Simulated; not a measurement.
Born–Oppenheimer molecular dynamics of a periodic cell of 22 atoms, MgH$_{7}$Cl$_{2}$O$_{12}$ (host MgH8Cl2O12, host structure C2/m, one H atom removed). It starts from an unrelaxed structure (largest force component 11.94 eV/Å).

Theory: DFT PBEsol, scalar-relativistic, plane waves, PAW. Settings: cutoff 420 eV, k mesh 2x2x2, fermi-dirac smearing 0.05 eV, no spin polarisation.

```json
{
 "ensemble": "NVT, Nosé–Hoover chain",
 "time step": "0.5 fs",
 "steps asked": "90",
 "set temperature": "1200 K",
 "thermostat": "time constant 50 fs, chain length 3",
 "seed": "634673"
}
```

Frames 2.5 fs apart, positions in Å, forces in eV/Å.

Velocities at 20.0 fs (Å/ps):

```
Mg -1.01 3.98 0.04
H -40.30 -82.97 -22.90
H -23.27 -12.73 -2.37
H 22.10 70.78 38.81
H -7.45 29.90 -83.69
H 112.46 -8.43 19.02
H -17.08 -87.83 -32.54
H 82.09 12.95 29.40
Cl 3.85 2.34 -9.19
Cl -9.45 0.42 0.73
O 4.65 -9.28 -5.20
O -5.50 9.59 -2.24
O 1.68 -11.78 -8.67
O -6.36 -2.25 0.16
O 1.00 6.77 9.21
O 10.67 -3.04 -2.54
O 3.56 -0.33 4.12
O -6.53 1.40 4.46
O 4.77 12.84 1.95
O 6.06 -9.57 6.29
O -10.17 -3.78 6.10
O 2.02 2.19 8.46
```

```xyz
22
Lattice="5.7401 -4.0008 0.0000 5.7401 4.0008 0.0000 -2.2542 0.0000 5.4917" Properties=species:S:1:pos:R:3:forces:R:3 time_fs=20.0 energy_less_start_eV=-1.664 T=1641
Mg -0.003 0.036 0.025 -0.40 0.47 -0.48
H 6.226 -1.149 0.657 -1.34 -1.83 -1.11
H 3.513 -1.471 4.714 0.14 4.41 -9.33
H 3.339 1.510 4.966 -2.13 -4.02 -4.63
H 6.105 1.600 0.816 1.18 -2.42 3.87
H 9.365 -0.796 1.601 -3.12 -3.36 1.22
H 0.043 0.357 4.721 6.57 4.10 2.65
H 9.540 0.676 1.291 -4.01 6.70 -0.09
Cl 2.610 -0.057 1.987 0.99 -2.51 3.82
Cl 6.598 0.068 3.428 -1.05 -0.83 -2.22
O 1.202 -0.189 1.590 0.92 0.24 0.84
O 8.105 0.161 3.693 -2.18 0.15 0.02
O 3.176 1.189 1.519 0.17 -0.86 -0.63
O 5.800 1.252 3.810 1.77 -1.49 -0.03
O 6.039 -1.177 3.994 0.89 1.49 -0.10
O 3.350 -1.388 1.583 -1.80 4.23 1.08
O 2.568 0.091 3.617 0.29 -0.81 -3.86
O 6.458 -0.064 1.874 0.71 0.65 2.17
O 5.740 -1.833 -0.018 1.06 -3.26 10.69
O 5.894 2.075 0.079 0.58 5.39 0.50
O 9.890 -0.107 1.380 7.07 -2.76 -1.37
O -0.625 -0.083 4.400 -6.31 -3.68 -3.02
22
Lattice="5.7401 -4.0008 0.0000 5.7401 4.0008 0.0000 -2.2542 0.0000 5.4917" Properties=species:S:1:pos:R:3:forces:R:3 time_fs=22.5 energy_less_start_eV=-2.669 T=1966
Mg -0.006 0.046 0.025 -0.61 0.39 -0.38
H 6.126 -1.351 0.613 3.99 5.38 6.06
H 3.455 -1.412 4.526 0.12 -0.09 2.34
H 3.308 1.533 4.879 -0.39 -1.14 -1.10
H 6.150 1.542 0.811 0.90 -2.13 2.51
H 9.531 -0.949 1.703 -1.26 0.13 0.71
H 0.229 0.265 4.727 -0.03 -0.09 -0.37
H 9.643 0.862 1.375 -1.25 -1.70 1.17
Cl 2.620 -0.054 1.967 0.38 -4.06 4.47
Cl 6.574 0.069 3.428 -0.12 -0.39 -2.49
O 1.216 -0.212 1.579 1.02 0.37 0.91
O 8.087 0.185 3.688 -2.16 0.06 0.16
O 3.181 1.159 1.496 0.71 0.49 -1.07
O 5.787 1.243 3.811 1.33 -0.98 0.18
O 6.043 -1.158 4.016 0.59 0.88 -0.01
O 3.373 -1.387 1.578 -1.79 4.18 0.97
O 2.578 0.088 3.620 0.42 -0.81 -3.81
O 6.444 -0.059 1.890 0.57 0.44 2.35
O 5.752 -1.808 -0.002 -4.35 -5.84 -8.37
O 5.910 2.067 0.093 -0.89 2.27 -1.81
O 9.879 -0.117 1.391 2.56 2.27 -2.21
O -0.634 -0.084 4.415 0.27 0.36 -0.22
22
Lattice="5.7401 -4.0008 0.0000 5.7401 4.0008 0.0000 -2.2542 0.0000 5.4917" Properties=species:S:1:pos:R:3:forces:R:3 time_fs=25.0 energy_less_start_eV=-0.368 T=1104
Mg -0.011 0.057 0.023 -0.89 0.44 -0.21
H 6.181 -1.338 0.802 -0.48 0.34 -1.67
H 3.405 -1.328 4.403 0.33 -0.54 4.24
H 3.236 1.453 4.691 1.70 1.56 3.23
H 6.252 1.352 0.975 -1.14 1.67 -2.93
H 9.598 -1.117 1.849 0.46 4.59 -1.13
H 0.477 0.213 4.745 -4.70 -1.31 -1.61
H 9.653 1.002 1.518 -0.35 -4.35 0.77
Cl 2.631 -0.057 1.956 -0.59 -4.97 4.24
Cl 6.550 0.068 3.424 0.92 0.22 -0.60
O 1.233 -0.233 1.571 1.19 0.47 1.12
O 8.062 0.209 3.683 -2.14 -0.05 0.02
O 3.188 1.131 1.470 1.21 1.58 -1.28
O 5.779 1.232 3.812 0.92 -0.48 0.07
O 6.049 -1.136 4.039 0.32 0.21 -0.21
O 3.390 -1.371 1.578 -1.51 3.73 0.85
O 2.588 0.083 3.609 0.66 -0.72 -3.02
O 6.431 -0.053 1.913 0.25 0.36 0.61
O 5.752 -1.801 -0.005 -0.20 -0.07 -2.48
O 5.923 2.070 0.101 -0.91 -4.56 -0.75
O 9.879 -0.120 1.393 0.04 0.48 -0.06
O -0.646 -0.087 4.426 4.91 1.40 0.80
22
Lattice="5.7401 -4.0008 0.0000 5.7401 4.0008 0.0000 -2.2542 0.0000 5.4917" Properties=species:S:1:pos:R:3:forces:R:3 time_fs=27.5 energy_less_start_eV=-1.460 T=1482
Mg -0.017 0.070 0.021 -0.69 0.38 -0.14
H 6.237 -1.268 0.946 -1.70 -0.79 -3.60
H 3.374 -1.277 4.523 0.42 -0.55 2.89
H 3.258 1.458 4.682 1.61 1.53 3.24
H 6.291 1.252 0.984 -1.30 2.14 -2.84
H 9.686 -1.030 1.932 0.31 3.61 -1.08
H 0.460 0.090 4.671 -4.24 -0.74 -1.10
H 9.641 0.893 1.703 0.04 -3.61 0.08
Cl 2.641 -0.069 1.951 -0.07 -4.18 4.15
Cl 6.528 0.069 3.419 1.86 0.59 1.27
O 1.254 -0.252 1.568 0.50 0.45 0.94
O 8.028 0.233 3.679 -1.85 -0.14 -0.07
O 3.200 1.108 1.438 1.02 1.51 -1.05
O 5.775 1.218 3.813 0.39 0.17 0.00
O 6.056 -1.113 4.060 0.00 -0.49 -0.28
O 3.400 -1.342 1.580 -1.25 2.96 0.76
O 2.602 0.075 3.586 0.49 -0.45 -2.90
O 6.419 -0.046 1.939 -0.02 -0.11 -1.32
O 5.750 -1.796 -0.020 1.10 1.09 0.96
O 5.932 2.058 0.105 -0.76 -4.79 -0.80
O 9.880 -0.121 1.396 -0.16 0.58 0.56
O -0.641 -0.086 4.441 4.30 0.83 0.35
22
Lattice="5.7401 -4.0008 0.0000 5.7401 4.0008 0.0000 -2.2542 0.0000 5.4917" Properties=species:S:1:pos:R:3:forces:R:3 time_fs=30.0 energy_less_start_eV=-3.322 T=2114
Mg -0.025 0.083 0.019 -0.25 0.33 -0.28
H 6.196 -1.246 0.881 -1.59 -1.30 -3.04
H 3.362 -1.237 4.779 -0.83 3.74 -4.39
H 3.369 1.545 4.849 -0.51 -1.11 -1.45
H 6.255 1.280 0.825 -0.86 2.06 -1.66
H 9.787 -0.774 1.976 -0.42 -5.25 3.76
H 0.241 -0.072 4.541 7.48 0.04 0.61
H 9.625 0.604 1.901 -1.02 3.13 1.48
Cl 2.651 -0.087 1.954 1.29 -1.74 3.86
Cl 6.509 0.070 3.415 2.13 0.44 0.41
O 1.276 -0.269 1.567 -0.72 0.34 0.55
O 7.989 0.256 3.674 -0.80 -0.15 0.25
O 3.215 1.092 1.404 0.32 0.68 -0.43
O 5.772 1.206 3.814 -0.38 1.14 0.45
O 6.063 -1.092 4.081 -0.34 -1.20 0.14
O 3.406 -1.301 1.585 -0.76 1.50 0.56
O 2.616 0.066 3.553 0.18 -0.37 -3.18
O 6.407 -0.039 1.960 -0.08 -0.46 -1.36
O 5.752 -1.789 -0.029 2.37 -3.05 7.72
O 5.939 2.029 0.108 0.80 -1.36 2.72
O 9.881 -0.119 1.398 1.65 2.43 -5.54
O -0.622 -0.081 4.456 -7.68 0.16 -1.19
22
Lattice="5.7401 -4.0008 0.0000 5.7401 4.0008 0.0000 -2.2542 0.0000 5.4917" Properties=species:S:1:pos:R:3:forces:R:3 time_fs=32.5 energy_less_start_eV=-3.079 T=1966
Mg -0.034 0.096 0.016 -0.15 0.24 -0.04
H 6.075 -1.288 0.665 1.79 1.89 4.19
H 3.313 -1.038 4.855 -0.34 -0.98 -0.83
H 3.436 1.548 4.892 -1.85 -2.43 -5.15
H 6.192 1.375 0.621 3.48 -7.41 7.50
H 9.880 -0.739 2.167 0.91 -1.64 -1.60
H 0.340 -0.246 4.425 -0.25 0.07 -0.04
H 9.561 0.448 2.156 -0.12 1.87 -1.66
Cl 2.662 -0.108 1.963 1.30 1.37 2.57
Cl 6.494 0.071 3.413 1.91 0.00 -1.13
O 1.296 -0.284 1.569 -1.39 0.26 0.40
O 7.947 0.278 3.670 0.66 -0.03 0.69
O 3.231 1.078 1.368 -0.30 -0.11 0.35
O 5.768 1.198 3.818 -1.12 2.05 1.01
O 6.069 -1.076 4.101 -0.58 -1.65 0.53
O 3.409 -1.256 1.593 0.47 -0.88 0.10
O 2.632 0.055 3.509 0.08 -0.22 -2.12
O 6.396 -0.034 1.976 -0.14 -0.53 -0.78
O 5.761 -1.790 -0.017 -1.51 -1.73 -3.41
O 5.949 1.999 0.120 -2.24 9.79 -2.88
O 9.886 -0.110 1.385 -0.58 -0.05 2.98
O -0.625 -0.075 4.468 -0.02 0.13 -0.69
22
Lattice="5.7401 -4.0008 0.0000 5.7401 4.0008 0.0000 -2.2542 0.0000 5.4917" Properties=species:S:1:pos:R:3:forces:R:3 time_fs=35.0 energy_less_start_eV=-1.373 T=1300
Mg -0.043 0.111 0.013 -0.16 0.16 0.28
H 6.044 -1.224 0.669 1.13 0.56 2.83
H 3.242 -0.872 4.850 0.48 -4.01 0.75
H 3.411 1.431 4.689 0.89 1.98 2.93
H 6.263 1.198 0.713 -0.41 1.71 -0.39
H 10.013 -0.825 2.299 0.42 1.37 -4.09
H 0.501 -0.411 4.317 -4.89 1.50 0.66
H 9.486 0.414 2.326 0.90 -0.17 -3.95
Cl 2.676 -0.127 1.976 -0.23 4.51 0.33
Cl 6.482 0.073 3.408 1.27 -0.08 0.36
O 1.310 -0.299 1.573 -1.39 0.24 0.51
O 7.907 0.299 3.669 1.81 0.07 0.70
O 3.246 1.064 1.334 -0.66 -0.50 1.00
O 5.760 1.197 3.824 -1.35 2.21 0.86
O 6.073 -1.066 4.123 -0.56 -1.55 0.13
O 3.414 -1.215 1.600 2.29 -3.89 -0.60
O 2.647 0.043 3.457 0.06 0.16 0.31
O 6.384 -0.031 1.988 -0.30 -0.71 -1.94
O 5.766 -1.799 -0.014 -1.68 2.54 -3.84
O 5.953 1.994 0.127 -1.05 -3.61 -3.08
O 9.890 -0.101 1.381 -1.14 -1.06 7.81
O -0.632 -0.069 4.476 4.57 -1.44 -1.57
22
Lattice="5.7401 -4.0008 0.0000 5.7401 4.0008 0.0000 -2.2542 0.0000 5.4917" Properties=species:S:1:pos:R:3:forces:R:3 time_fs=37.5 energy_less_start_eV=-1.263 T=1233
Mg -0.052 0.125 0.011 0.12 0.11 0.24
H 6.089 -1.115 0.853 -0.92 -3.00 -2.32
H 3.198 -0.932 4.887 0.67 -3.34 0.85
H 3.429 1.415 4.630 1.00 2.01 3.63
H 6.337 1.059 0.835 -1.39 3.41 -1.94
H 10.168 -0.840 2.197 -0.30 1.61 -3.37
H 0.388 -0.489 4.249 -3.98 1.62 0.95
H 9.461 0.379 2.270 0.72 0.01 -3.01
Cl 2.689 -0.137 1.989 -1.57 6.32 -1.57
Cl 6.472 0.075 3.405 0.62 0.32 3.46
O 1.319 -0.312 1.578 -1.37 0.21 0.40
O 7.876 0.321 3.670 2.28 0.08 0.39
O 3.259 1.049 1.304 -0.83 -0.47 1.24
O 5.747 1.205 3.834 -1.15 1.59 0.17
O 6.074 -1.062 4.146 -0.46 -1.15 -0.64
O 3.427 -1.189 1.605 3.61 -6.04 -1.31
O 2.663 0.033 3.408 0.14 0.54 2.47
O 6.371 -0.030 1.992 -0.47 -0.83 -3.74
O 5.764 -1.800 -0.025 0.20 5.41 1.51
O 5.952 1.981 0.121 -0.22 -5.24 -1.94
O 9.890 -0.095 1.404 -0.18 -1.58 6.15
O -0.624 -0.067 4.479 3.47 -1.61 -1.62
22
Lattice="5.7401 -4.0008 0.0000 5.7401 4.0008 0.0000 -2.2542 0.0000 5.4917" Properties=species:S:1:pos:R:3:forces:R:3 time_fs=40.0 energy_less_start_eV=-2.222 T=1539
Mg -0.061 0.139 0.009 0.47 0.20 -0.20
H 6.086 -1.170 0.914 -1.09 -2.25 -2.95
H 3.178 -1.152 4.948 -2.51 4.21 -4.06
H 3.501 1.509 4.771 -0.12 -0.68 -0.78
H 6.329 1.117 0.842 -1.42 2.94 -2.22
H 10.312 -0.778 1.918 0.86 -2.16 1.33
H 0.091 -0.496 4.223 7.04 -4.37 -2.45
H 9.461 0.363 2.071 -2.86 3.44 3.81
Cl 2.699 -0.138 2.000 -1.28 5.20 -3.80
Cl 6.464 0.077 3.407 -0.21 0.65 3.58
O 1.323 -0.324 1.585 -1.37 0.23 0.08
O 7.853 0.343 3.673 2.62 0.09 0.35
O 3.268 1.032 1.280 -0.91 -0.24 1.18
O 5.730 1.218 3.844 -0.84 0.81 -0.23
O 6.074 -1.062 4.165 -0.37 -0.79 -0.95
O 3.453 -1.185 1.606 3.19 -5.63 -1.35
O 2.679 0.024 3.368 0.16 0.89 4.65
O 6.356 -0.033 1.984 -0.44 -0.86 -2.97
O 5.764 -1.784 -0.030 3.54 -2.72 7.26
O 5.950 1.949 0.108 0.84 -1.93 2.85
O 9.890 -0.096 1.447 2.35 -1.46 -5.31
O -0.605 -0.070 4.477 -7.65 4.45 2.19
22
Lattice="5.7401 -4.0008 0.0000 5.7401 4.0008 0.0000 -2.2542 0.0000 5.4917" Properties=species:S:1:pos:R:3:forces:R:3 time_fs=42.5 energy_less_start_eV=-3.236 T=1850
Mg -0.069 0.154 0.007 0.36 0.27 -0.45
H 6.022 -1.348 0.812 -0.02 1.04 0.60
H 3.048 -1.207 4.832 0.25 0.12 0.50
H 3.558 1.542 4.816 -0.87 -3.01 -5.43
H 6.247 1.330 0.736 1.36 -2.82 2.84
H 10.493 -0.818 1.694 -0.66 -0.68 2.08
H 0.066 -0.688 4.094 -0.73 0.43 0.45
H 9.343 0.498 2.024 0.78 -0.82 0.64
Cl 2.707 -0.129 2.004 0.26 2.51 -7.01
Cl 6.455 0.080 3.415 -1.02 0.29 0.69
O 1.322 -0.336 1.592 -1.14 0.22 0.02
O 7.840 0.364 3.677 2.92 0.22 0.57
O 3.273 1.014 1.259 -1.01 -0.13 1.28
O 5.710 1.234 3.854 -0.61 0.40 -0.17
O 6.073 -1.065 4.181 -0.25 -0.36 -0.84
O 3.490 -1.202 1.601 1.44 -3.50 -0.52
O 2.695 0.019 3.346 0.11 1.16 6.86
O 6.340 -0.039 1.964 -0.21 -0.59 0.01
O 5.774 -1.774 -0.013 -0.29 -1.76 -1.08
O 5.952 1.913 0.108 -1.20 6.28 2.33
O 9.896 -0.100 1.476 0.27 1.00 -2.76
O -0.607 -0.062 4.480 0.26 -0.28 -0.61
```

Of the whole run (45 fs, mean temperature of the second half 1545 K): The conserved energy wandered by up to 8.4 meV per atom (net -4.8 meV per atom), which is poor conservation. The mean temperature of the second half is 29 % above the set value. A run of 0.045 ps of so small a system gives no equilibrium averages. Limits of this set-up: coarse k mesh, odd electron count without spin.

The run took 12 min on 1 thread of Intel(R) Xeon(R) Platinum 8259CL CPU @ 2.50GHz (Skylake/Cascade Lake), with other jobs on the host, peak memory 0.69 GiB.
